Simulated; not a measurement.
# ScBIr3: a trial structure relaxed, part 2 of 3

Where does ScBIr3 go from the start given, hexagonal perovskite (2H) type (P6_3/mmc, No. 194)?

DFT PBE, scalar-relativistic, plane waves, PAW. Earlier steps stand in the parts before.

## (3) Coarse relaxation

input.yaml reads:

```yaml
crystal:
  lattice:
    - [5.5875333694, 0.0, 0.0]
    - [-2.7937666847, 4.8389458424, 0.0]
    - [0.0, 0.0, 4.7737185625]
  atoms:
    - { symbol: Sc, position: [0.3333333333, 0.6666666667, 0.75] }
    - { symbol: Sc, position: [0.6666666667, 0.3333333333, 0.25] }
    - { symbol: B, position: [0.0, 0.0, 0.5] }
    - { symbol: B, position: [0.0, 0.0, 0.0] }
    - { symbol: Ir, position: [0.146, 0.2919999999, 0.25] }
    - { symbol: Ir, position: [0.854, 0.146, 0.75] }
    - { symbol: Ir, position: [0.854, 0.7080000001, 0.75] }
    - { symbol: Ir, position: [0.146, 0.854, 0.25] }
    - { symbol: Ir, position: [0.7080000001, 0.854, 0.25] }
    - { symbol: Ir, position: [0.2919999999, 0.146, 0.75] }
basis:
  ecutwfc: 420
kpoints:
  mp_grid: { grid: [6, 6, 4] }
hamiltonian:
  xc: pbe
scf:
  occupations: { method: gaussian, width: 0.1 }
  lower_state_search: "off"
output:
  forces: true
  stress: true
  eigenvalues: true
relax:
  adjacent_minimum: "off"
  f_tol: 0.04
  max_steps: 70
  cell: { stress_tol: 0.4 }
```

Started as:

```bash
> dft run input.yaml --threads 1 --pin off --max-ram 2560MiB --backend cpu --events-out ev --progress --plain --runs-dir out
```

The program printed:

```text
Warning: RAYON_NUM_THREADS=1 ignored (pool sized by the plan → 1); use --threads N
Engine: dft, aarch64-unknown-linux-gnu
Pseudopotentials: kind: paw
Pseudopotential: Sc, paw, valence charge 11, recommended cutoff 420 eV (normal), Sc.paw
Pseudopotential: B, paw, valence charge 3, recommended cutoff 420 eV (normal), B.paw
Pseudopotential: Ir, paw, valence charge 17, recommended cutoff 420 eV (normal), Ir.paw
Functional definition: PBE
  parameter kappa = 0.804
  parameter beta = 0.06672455060314922
  exchange = pbe_x(kappa = kappa, mu = beta*pi^2/3)
  correlation = pbe_c(beta = beta)
Crystal: 10 atoms, lattice volume = 129.071 Å³
Basis set: ecut = 420 eV, 2535 PW (Γ), exchange–correlation on 80×80×64 points (8 copies of the dense FFT grid, shifted against one another)
Bands: 78, of which v1, the nominal top of the filled ones, is band 65 counted from 1 (64 counted from 0)
Symmetry: 24 space group operations
Space group: P63/mmc (ITA 194), of the structure as read, at distance tolerance 5.1e-5 Å
k-points: 21 of 144
Non-local potential: Sc, projectors of the file, l = 0: 3, l = 1: 2, l = 2: 3, l = 3: 1
Non-local potential: B, projectors of the file, l = 0: 2, l = 1: 2, l = 2: 1
Non-local potential: Ir, projectors of the file, l = 0: 3, l = 1: 2, l = 2: 2, l = 3: 1
PAW form: soft (Blöchl's): semilocal exchange-correlation on the pseudo side does not see the compensation charge
PAW one-centre angular grid: Sc, 590 points (default); XC on 64 Gauss nodes
PAW one-centre angular grid: B, 110 points (default); XC on 64 Gauss nodes
PAW one-centre angular grid: Ir, 590 points (default); XC on 64 Gauss nodes
Initial density: superposition of atomic densities (neutral atoms: chi_scale 0, normalization atom), corrected by the library's trained network
Initial wavefunctions: pseudopotential atomic-orbital guess
Functional: x = pbe(κ = 0.804, μ = 0.2195149727645171), c = pbe(β = 0.06672455060314922)
SCF iter   1: F=—  HF=-76189.133052 eV  |F-HF|=—  |Δ(HF+E_count)|=         —  Δρ=9.96e-3  dr2=1.50e-1  ethr=1.77e-3  ⟨swp⟩=5.7  Hψ=5632  notcnv=0  defer=1
preconditioner: auto → Kerker (q_TF=auto, 2.732 Å⁻¹)  [metal: Δε(μ)=0.017 eV  Ē_g=10.679 eV  σ=0.100 eV  W_gap=0.10  n_scr=46 (ndim 8)  ℏωp=28.9 eV  f_vac=0.000  D(μ)=4.62/eV (n_scr^D=26)]
SCF iter   2: F=—  HF=-76189.111134 eV  |F-HF|=—  |Δ(HF+E_count)|=   2.19e-2  Δρ=5.67e-3  dr2=4.97e-2  ethr=1.15e-4  ⟨swp⟩=1.0  Hψ=1890  notcnv=0  defer=1
SCF iter   3: F=—  HF=-76189.100529 eV  |F-HF|=—  |Δ(HF+E_count)|=   1.06e-2  Δρ=7.68e-4  dr2=6.19e-4  ethr=3.82e-5  ⟨swp⟩=2.0  Hψ=2180  notcnv=0  defer=1
SCF iter   4: F=—  HF=-76189.100455 eV  |F-HF|=—  |Δ(HF+E_count)|=   7.44e-5  Δρ=1.49e-4  dr2=2.32e-5  ethr=4.76e-7  ⟨swp⟩=2.0  Hψ=2129  notcnv=0  defer=1
SCF iter   5: F=—  HF=-76189.100418 eV  |F-HF|=—  |Δ(HF+E_count)|=   3.75e-5  Δρ=4.17e-5  dr2=3.13e-6  ethr=1.79e-8  ⟨swp⟩=2.2  Hψ=2062  notcnv=0  defer=1
SCF iter   6: F=—  HF=-76189.100417 eV  |F-HF|=—  |Δ(HF+E_count)|=   5.45e-7  Δρ=8.95e-6  dr2=1.36e-7  ethr=2.40e-9  ⟨swp⟩=2.0  Hψ=1950  notcnv=0  defer=1
SCF iter   7: F=-76189.100417 eV  HF=-76189.100417 eV  |F-HF|=2.62e-10  |Δ(HF+E_count)|=   2.38e-8  Δρ=1.84e-6  dr2=3.16e-9  ethr=7.69e-11  ⟨swp⟩=8.7  Hψ=6118  notcnv=0
SCF 1 converged in 7 iterations: F = -76189.100417 eV  dr2 = 3.16e-9
relax step   1: F+E_penalty+E_count = -76189.10041694 eV  Δ(F+E_penalty+E_count) = +0.000e0 eV  max|allowed force component| = 1.567e1 eV/Å  Δτ_max = 0.0000 Å  P = +77.746 GPa  Ω = 129.071 Å³  (7 SCF iters, dr2 threshold 1.00e-7 eV, accepted)
Crystal: 10 atoms, lattice volume = 132.809 Å³
Basis set: ecut = 420 eV, 2585 PW (Γ), exchange–correlation on 80×80×64 points (8 copies of the dense FFT grid, shifted against one another)
Initial density: handed on by an earlier stage of this run
Initial wavefunctions: those handed on with the density
iter 1 solved again at ethr=2.71e-3 eV; its pass at ethr=3.10e-3 eV (dr2=3.53e0 eV) is discarded
SCF iter   1: F=—  HF=-76200.714951 eV  |F-HF|=—  |Δ(HF+E_count)|=         —  Δρ=3.96e-2  dr2=3.54e0  ethr=2.71e-3  ⟨swp⟩=1.0  Hψ=8215  notcnv=0
preconditioner: auto → Kerker (q_TF=auto, 2.719 Å⁻¹)  [metal: Δε(μ)=0.037 eV  Ē_g=9.978 eV  σ=0.100 eV  W_gap=0.21  n_scr=46 (ndim 8)  ℏωp=28.5 eV  f_vac=0.000  D(μ)=6.89/eV (n_scr^D=70)]
SCF iter   2: F=—  HF=-76200.153455 eV  |F-HF|=—  |Δ(HF+E_count)|=   5.61e-1  Δρ=2.13e-2  dr2=1.15e0  ethr=2.71e-3  ⟨swp⟩=2.0  Hψ=2543  notcnv=0
SCF iter   3: F=—  HF=-76199.901177 eV  |F-HF|=—  |Δ(HF+E_count)|=   2.52e-1  Δρ=2.19e-3  dr2=9.86e-3  ethr=8.85e-4  ⟨swp⟩=2.0  Hψ=2735  notcnv=0  defer=80
SCF iter   4: F=—  HF=-76199.899385 eV  |F-HF|=—  |Δ(HF+E_count)|=   1.79e-3  Δρ=4.41e-4  dr2=4.43e-4  ethr=7.59e-6  ⟨swp⟩=2.0  Hψ=2176  notcnv=0  defer=80
SCF iter   5: F=—  HF=-76199.899575 eV  |F-HF|=—  |Δ(HF+E_count)|=   1.90e-4  Δρ=1.17e-4  dr2=2.30e-5  ethr=3.41e-7  ⟨swp⟩=2.0  Hψ=2214  notcnv=0  defer=80
SCF iter   6: F=-76199.899571 eV  HF=-76199.899571 eV  |F-HF|=2.58e-7  |Δ(HF+E_count)|=   3.70e-6  Δρ=2.15e-5  dr2=5.94e-7  ethr=7.69e-10  ⟨swp⟩=8.2  Hψ=6657  notcnv=0
SCF 2 converged in 6 iterations: F = -76199.899571 eV  dr2 = 5.94e-7
relax step   2: F+E_penalty+E_count = -76199.89957076 eV  Δ(F+E_penalty+E_count) = -1.080e1 eV  max|allowed force component| = 2.507e0 eV/Å  Δτ_max = 0.1989 Å  P = +21.627 GPa  Ω = 132.809 Å³  energy of the carried Pulay correction = -2.697e-3 eV  (6 SCF iters, dr2 threshold 1.00e-6 eV, accepted)
Crystal: 10 atoms, lattice volume = 142.975 Å³
Basis set: ecut = 420 eV, 2813 PW (Γ), exchange–correlation on 80×80×64 points (8 copies of the dense FFT grid, shifted against one another)
iter 1 solved again at ethr=3.08e-4 eV; its pass at ethr=3.10e-3 eV (dr2=4.00e-1 eV) is discarded
SCF iter   1: F=—  HF=-76200.677040 eV  |F-HF|=—  |Δ(HF+E_count)|=         —  Δρ=1.31e-2  dr2=4.13e-1  ethr=3.08e-4  ⟨swp⟩=1.0  Hψ=6808  notcnv=0
preconditioner: auto → Kerker (q_TF=auto, 2.685 Å⁻¹)  [metal: Δε(μ)=0.029 eV  Ē_g=5.974 eV  σ=0.100 eV  W_gap=0.16  n_scr=46 (ndim 8)  ℏωp=25.2 eV  f_vac=0.000  D(μ)=6.51/eV (n_scr^D=70)]
SCF iter   2: F=—  HF=-76200.612651 eV  |F-HF|=—  |Δ(HF+E_count)|=   6.44e-2  Δρ=6.49e-3  dr2=1.07e-1  ethr=3.08e-4  ⟨swp⟩=2.0  Hψ=2542  notcnv=0
SCF iter   3: F=—  HF=-76200.590234 eV  |F-HF|=—  |Δ(HF+E_count)|=   2.24e-2  Δρ=9.42e-4  dr2=1.77e-3  ethr=8.25e-5  ⟨swp⟩=2.0  Hψ=2565  notcnv=0
SCF iter   4: F=—  HF=-76200.589776 eV  |F-HF|=—  |Δ(HF+E_count)|=   4.59e-4  Δρ=1.97e-4  dr2=7.65e-5  ethr=1.36e-6  ⟨swp⟩=2.0  Hψ=2305  notcnv=0
SCF iter   5: F=—  HF=-76200.590121 eV  |F-HF|=—  |Δ(HF+E_count)|=   3.45e-4  Δρ=5.13e-5  dr2=3.91e-6  ethr=5.89e-8  ⟨swp⟩=2.2  Hψ=2381  notcnv=0
SCF iter   6: F=-76200.590121 eV  HF=-76200.590121 eV  |F-HF|=2.86e-8  |Δ(HF+E_count)|=   4.45e-7  Δρ=9.89e-6  dr2=1.33e-7  ethr=7.69e-10  ⟨swp⟩=6.0  Hψ=6065  notcnv=0
SCF 3 converged in 6 iterations: F = -76200.590121 eV  dr2 = 1.33e-7
relax step   3: F+E_penalty+E_count = -76200.59012060 eV  Δ(F+E_penalty+E_count) = -6.905e-1 eV  max|allowed force component| = 1.503e0 eV/Å  Δτ_max = 0.0008 Å  P = +0.596 GPa  Ω = 142.975 Å³  energy of the carried Pulay correction = -9.660e-3 eV  (6 SCF iters, dr2 threshold 1.00e-6 eV, accepted)
[... 11 lines left out ...]
relax step   4: F+E_penalty+E_count = -76200.81971638 eV  Δ(F+E_penalty+E_count) = -2.296e-1 eV  max|allowed force component| = 4.579e-1 eV/Å  Δτ_max = 0.0386 Å  P = +0.439 GPa  Ω = 141.411 Å³  energy of the carried Pulay correction = -8.623e-3 eV  (6 SCF iters, dr2 threshold 1.00e-6 eV, accepted)
[... 11 lines left out ...]
relax step   5: F+E_penalty+E_count = -76200.84332830 eV  Δ(F+E_penalty+E_count) = -2.361e-2 eV  max|allowed force component| = 1.707e-5 eV/Å  Δτ_max = 0.0167 Å  P = +0.367 GPa  Ω = 140.895 Å³  energy of the carried Pulay correction = -8.278e-3 eV  (6 SCF iters, dr2 threshold 1.00e-6 eV, accepted)
[... 12 lines left out ...]
relax step   6: F+E_penalty+E_count = -76200.84410909 eV  Δ(F+E_penalty+E_count) = -7.808e-4 eV  max|allowed force component| = 5.257e-3 eV/Å  Δτ_max = 0.0003 Å  P = +0.144 GPa  Ω = 140.972 Å³  energy of the carried Pulay correction = -8.329e-3 eV  (6 SCF iters, dr2 threshold 7.84e-7 eV, accepted)
Basis set: ecut = 420 eV, 2813 PW (Γ), exchange–correlation on 80×80×72 points (8 copies of the dense FFT grid, shifted against one another)
Initial wavefunctions: pseudopotential atomic-orbital guess (no wavefunctions were taken with the density)
iter 1 solved again at ethr=2.35e-7 eV; its pass at ethr=3.10e-3 eV (dr2=3.06e-4 eV) is discarded
SCF iter   1: F=—  HF=-76200.850940 eV  |F-HF|=—  |Δ(HF+E_count)|=         —  Δρ=4.94e-4  dr2=1.58e-5  ethr=2.35e-7  ⟨swp⟩=3.0  Hψ=8739  notcnv=0
preconditioner: auto → Kerker (q_TF=auto, 2.692 Å⁻¹)  [metal: Δε(μ)=0.014 eV  Ē_g=5.919 eV  σ=0.100 eV  W_gap=0.08  n_scr=46 (ndim 8)  ℏωp=25.4 eV  f_vac=0.000  D(μ)=6.16/eV (n_scr^D=46)]
SCF iter   2: F=—  HF=-76200.851413 eV  |F-HF|=—  |Δ(HF+E_count)|=   4.73e-4  Δρ=2.53e-4  dr2=4.05e-6  ethr=1.22e-8  ⟨swp⟩=1.0  Hψ=1639  notcnv=0
SCF iter   3: F=—  HF=-76200.851589 eV  |F-HF|=—  |Δ(HF+E_count)|=   1.76e-4  Δρ=8.38e-6  dr2=2.86e-8  ethr=3.11e-9  ⟨swp⟩=2.0  Hψ=2452  notcnv=0
iter 4 did not close the SCF: its close was put off for the readings that it lacked (scf_convergence_deferred on its scf_iter line)
SCF iter   4: F=-76200.851589 eV  HF=-76200.851589 eV  |F-HF|=5.82e-10  |Δ(HF+E_count)|=   8.56e-8  Δρ=1.55e-6  dr2=3.24e-9  ethr=2.20e-11  ⟨swp⟩=2.0  Hψ=2174  notcnv=0
iter 5 did not close the SCF: its close was put off for the readings that it lacked (scf_convergence_deferred on its scf_iter line)
SCF iter   5: F=-76200.851589 eV  HF=-76200.851589 eV  |F-HF|=1.46e-11  |Δ(HF+E_count)|=   1.50e-9  Δρ=1.63e-7  dr2=3.89e-11  ethr=2.49e-12  ⟨swp⟩=2.0  Hψ=1883  notcnv=0
SCF iter   6: F=-76200.851589 eV  HF=-76200.851589 eV  |F-HF|=2.91e-11  |Δ(HF+E_count)|=  1.46e-11  Δρ=3.28e-8  dr2=2.38e-12  ethr=1.00e-12  ⟨swp⟩=1.1  Hψ=3362  notcnv=0
SCF 7 converged in 6 iterations: F = -76200.851589 eV  dr2 = 2.38e-12
relax step   7: F+E_penalty+E_count = -76200.85158944 eV  Δ(F+E_penalty+E_count) = -7.480e-3 eV  max|allowed force component| = 4.640e-3 eV/Å  Δτ_max = 0.0000 Å  P = +0.140 GPa  Ω = 140.972 Å³  stress off target by 1.74e-1 GPa  SCF on the basis re-selected at this cell (its energy is not comparable with the rows above)  (6 SCF iters)
basis re-selected at this cell: Δ(F+E_penalty+E_count) = -7.480e-3 eV, ΔP = -0.004 GPa vs the last step (what re-selecting the basis moved, of the pressure what is left beyond the Pulay correction that the steps carried, after the strain that the cell walked since its last selection, with what the two solves' SCF thresholds leave and, on support functions, any second-order correction that the steps lacked; it is no measure of the basis error at this ecutwfc). The dense FFT grid was sized anew with the basis: this SCF ran on 40×40×36 points, the steps before it on 40×40×32, so part of this shift can come from that change (see relax.cell in the input reference). This SCF's stress stands 1.74e-1 GPa from its target on what of the cell is left free (relax.cell.stress_tol is 4.00e-1 GPa) and its largest allowed force component is 4.64e-3 eV/Å (relax.f_tol is 4.00e-2 eV/Å): within both
SCF converged after 6 iterations
Free energy (F): -76200.851589 eV
Harris-Foulkes:  -76200.851589 eV  (|F-HF|=2.91e-11)
Internal energy: -76200.820812 eV  (E = F + TS)
E sigma→0 (E₀):  -76200.836201 eV
Entropy (-TS):   -0.030777 eV (-3.078 meV/atom)
Fermi energy:    19.520641 eV
--- Per-component energies (eV) ---
  E_band       = -1116.294174
  E_kinetic    = 4366.266453
  E_local      = -9483.342769  (includes V_loc(G=0)·N_el)
  E_nonlocal   = 624.015329
  E_hartree    = 3573.177539
  E_xc         = -1884.505389
  E_vxc        = -2140.020958  (∫ρ·V_xc dr)
  E_paw        = -57409.130799  (= ΣΔE_a)
  E_vpaw       = -1629.567717  (= ΣTr[D̂ρ^β])
  E_aug_tail   = 0.000371  (compensation charges beyond the density's cutoff)
  E_ewald      = -15987.301546
  E_smearing   = -0.030777  (= −TS)
  E_closure    = 0.000000  (closes the sum)
  Σ components = -76200.851589   (vs F -76200.851589, Δ=0.00e0)
--- Forces (eV/Å), atoms counted from 1 ---
  atom   1  Sc     0.00000000    -0.00000000    -0.00000000
  atom   2  Sc     0.00000000     0.00000000     0.00000000
  atom   3  B      0.00000000     0.00000000     0.00000000
  atom   4  B      0.00000000    -0.00000000     0.00000000
  atom   5  Ir    -0.00000000     0.00464026    -0.00000000
  atom   6  Ir    -0.00401858     0.00232013     0.00000000
  atom   7  Ir     0.00000000    -0.00464026     0.00000000
  atom   8  Ir     0.00401858    -0.00232013    -0.00000000
  atom   9  Ir    -0.00401858    -0.00232013     0.00000000
  atom  10  Ir     0.00401858     0.00232013     0.00000000
  max |Σ_I F_I| component: 3.47e-18 eV/Å
--- Stress (GPa, compression-positive) ---
        0.173609       0.000000       0.000000
       -0.000000       0.173609       0.000000
        0.000000       0.000000       0.072354
  P = ⅓ Tr σ = 0.1399 GPa (1.399 kbar)
--- Band table (eV; the first three rows and the last of 21) ---
  k-point 0: bands = ["-72.6007", "-72.5905", "-72.5803", "-72.5803", "-72.5753", "-72.5753", "-29.8908", "-29.8556", "-29.7362", "-29.7239", "-29.6058", "-29.6058", "-29.5952", "-29.5778", "-29.5778", "-29.5076", "-29.5076", "-29.4140", "-29.4140", "-29.4047", "-29.3981", "-29.3981", "-29.3612", "-29.3612", "-29.3312", "-29.2735", "-8.4224", "-8.4066", "-8.3906", "-8.3906", "-8.3773", "-8.3773", "7.8086", "10.8468", "10.9174", "12.5250", "12.5250", "13.1943", "14.1677", "14.1677", "14.1731", "14.1731", "14.6108", "15.0273", "15.0273", "15.5571", "15.7205", "16.8276", "16.8276", "16.8976", "17.1464", "17.1464", "17.2031", "17.2031", "17.3600", "17.6587", "17.6587", "17.7793", "17.8037", "18.1548", "18.1548", "18.3043", "18.3043", "19.9427", "20.1859", "20.4440", "20.6959", "20.8236", "20.8236", "21.4412", "21.4412", "21.5027", "21.5027", "22.6976", "22.6976", "23.5493", "23.5493", "23.6374"]
  k-point 1: bands = ["-72.5992", "-72.5920", "-72.5796", "-72.5796", "-72.5760", "-72.5760", "-29.8779", "-29.8582", "-29.7536", "-29.7439", "-29.6069", "-29.6069", "-29.5923", "-29.5923", "-29.5516", "-29.4898", "-29.4898", "-29.4333", "-29.4333", "-29.4211", "-29.3862", "-29.3862", "-29.3557", "-29.3557", "-29.3228", "-29.2820", "-8.4221", "-8.4112", "-8.3879", "-8.3879", "-8.3784", "-8.3784", "8.1026", "9.7791", "12.0485", "12.5575", "12.5575", "13.4282", "13.5761", "13.5761", "14.3438", "14.6437", "14.6437", "14.6821", "15.2290", "15.2290", "16.5996", "16.7092", "16.7092", "16.7425", "16.7425", "17.0037", "17.2296", "17.3783", "17.3783", "17.5304", "17.6859", "17.6859", "17.8434", "18.2716", "18.2716", "19.2873", "19.3123", "19.3123", "20.2844", "20.4204", "20.5463", "20.5463", "20.5837", "20.5837", "20.9496", "21.8396", "21.8396", "22.2902", "22.2902", "22.6206", "23.1241", "23.1241"]
  k-point 2: bands = ["-72.5956", "-72.5956", "-72.5778", "-72.5778", "-72.5778", "-72.5778", "-29.8594", "-29.8594", "-29.7689", "-29.7689", "-29.6055", "-29.6055", "-29.6055", "-29.6055", "-29.4747", "-29.4747", "-29.4629", "-29.4629", "-29.4629", "-29.4629", "-29.3636", "-29.3636", "-29.3636", "-29.3636", "-29.3024", "-29.3024", "-8.4187", "-8.4187", "-8.3823", "-8.3823", "-8.3823", "-8.3823", "8.8354", "8.8354", "12.8989", "12.8989", "12.8989", "12.8989", "13.1258", "13.1258", "14.2065", "14.2065", "15.1350", "15.1350", "15.1350", "15.1350", "16.4975", "16.4975", "16.4975", "16.4975", "16.5722", "16.5722", "17.9671", "17.9671", "18.0378", "18.0378", "18.0378", "18.0378", "18.1376", "18.1376", "18.7944", "18.7944", "18.7944", "18.7944", "20.1777", "20.1777", "20.1777", "20.1777", "20.3607", "20.3607", "21.3157", "21.3157", "22.0503", "22.0503", "22.0503", "22.0503", "23.3337", "23.3337"]
  k-point 20: bands = ["-72.5904", "-72.5904", "-72.5830", "-72.5830", "-72.5778", "-72.5778", "-29.8054", "-29.8054", "-29.7454", "-29.7454", "-29.6799", "-29.6799", "-29.5528", "-29.5528", "-29.4781", "-29.4781", "-29.4702", "-29.4702", "-29.4685", "-29.4685", "-29.3765", "-29.3765", "-29.3727", "-29.3727", "-29.3226", "-29.3226", "-8.4234", "-8.4234", "-8.3934", "-8.3934", "-8.3897", "-8.3897", "9.3357", "9.3357", "12.8442", "12.8442", "13.4254", "13.4254", "14.1302", "14.1302", "15.0273", "15.0273", "15.1307", "15.1307", "15.5854", "15.5854", "15.6585", "15.6585", "15.7212", "15.7212", "16.3052", "16.3052", "16.9024", "16.9024", "16.9138", "16.9138", "17.4627", "17.4627", "18.0221", "18.0221", "18.0347", "18.0347", "18.0683", "18.0683", "19.2814", "19.2814", "19.7000", "19.7000", "21.8420", "21.8420", "21.9066", "21.9066", "21.9377", "21.9377", "22.4056", "22.4056", "22.6251", "22.6251"]
--- Relaxed structure (6 steps of the walk, 6 accepted, 1 SCFs on fresh bases) ---
  F+E_penalty+E_count = -76200.85158944 eV   max|allowed force component| = 4.640e-3 eV/Å   (the final SCF, on the basis selected at the relaxed cell)
  cell:  # Å, volume = 140.9719 Å³
    - [5.729713852794721, 4.578148136308671e-33, 0.0]
    - [-2.8648569263973607, 4.962077752935841, 0.0]
    - [0.0, 0.0, 4.9583376428132535]
  atoms:
    - { symbol: Sc, position: [0.3333333333333332, 0.6666666666666665, 0.75] }
    - { symbol: Sc, position: [0.6666666666666667, 0.33333333333333326, 0.25] }
    - { symbol: B, position: [-4.875247303107866e-19, -9.595263007468072e-19, 0.5] }
    - { symbol: B, position: [-4.875247303107863e-19, -9.595263007468068e-19, -8.405091331369707e-36] }
    - { symbol: Ir, position: [0.1723799712508179, 0.34475994250163583, 0.25] }
    - { symbol: Ir, position: [0.8276200287491817, 0.17237997125081786, 0.75] }
    - { symbol: Ir, position: [0.827620028749182, 0.655240057498364, 0.75] }
    - { symbol: Ir, position: [0.1723799712508178, 0.8276200287491818, 0.25] }
    - { symbol: Ir, position: [0.6552400574983641, 0.8276200287491818, 0.25] }
    - { symbol: Ir, position: [0.34475994250163583, 0.17237997125081786, 0.75] }
```

It took 1.7 min on 1 thread of Arm Neoverse V1, shared host; peak memory 0.53 GiB.

Relaxation path:

```csv
step,energy from step 1 (eV/cell),largest force component (eV/Å),pressure (GPa),volume (Å³)
1,0.0000,15.6700,77.75,129.07
2,-10.7992,2.5071,21.63,132.81
3,-11.4897,1.5034,0.60,142.97
4,-11.7193,0.4579,0.44,141.41
5,-11.7429,0.0000,0.37,140.90
6,-11.7437,0.0053,0.14,140.97
7,-11.7512,0.0046,0.14,140.97
```

Step 1 is the start. Step 7 repeats the geometry before it on a plane-wave basis chosen anew for that cell, so its energy need not be comparable with the rows above.

|  | before | after | change |
| --- | --- | --- | --- |
| a (Å) | 5.588 | 5.730 | +2.5 % |
| b (Å) | 5.588 | 5.730 | +2.5 % |
| c (Å) | 4.774 | 4.958 | +3.9 % |
| volume (Å³/atom) | 12.91 | 14.10 | +9.2 % |
| shortest distance (Å) | 1.850 | 2.113 | +14.2 % |
| space group (0.01 Å) | P6_3/mmc | P6_3/mmc | same |

The run keeps the 24 symmetry operations of the start, so it could not have lowered the symmetry.

(Continued in part 3 of 3.)
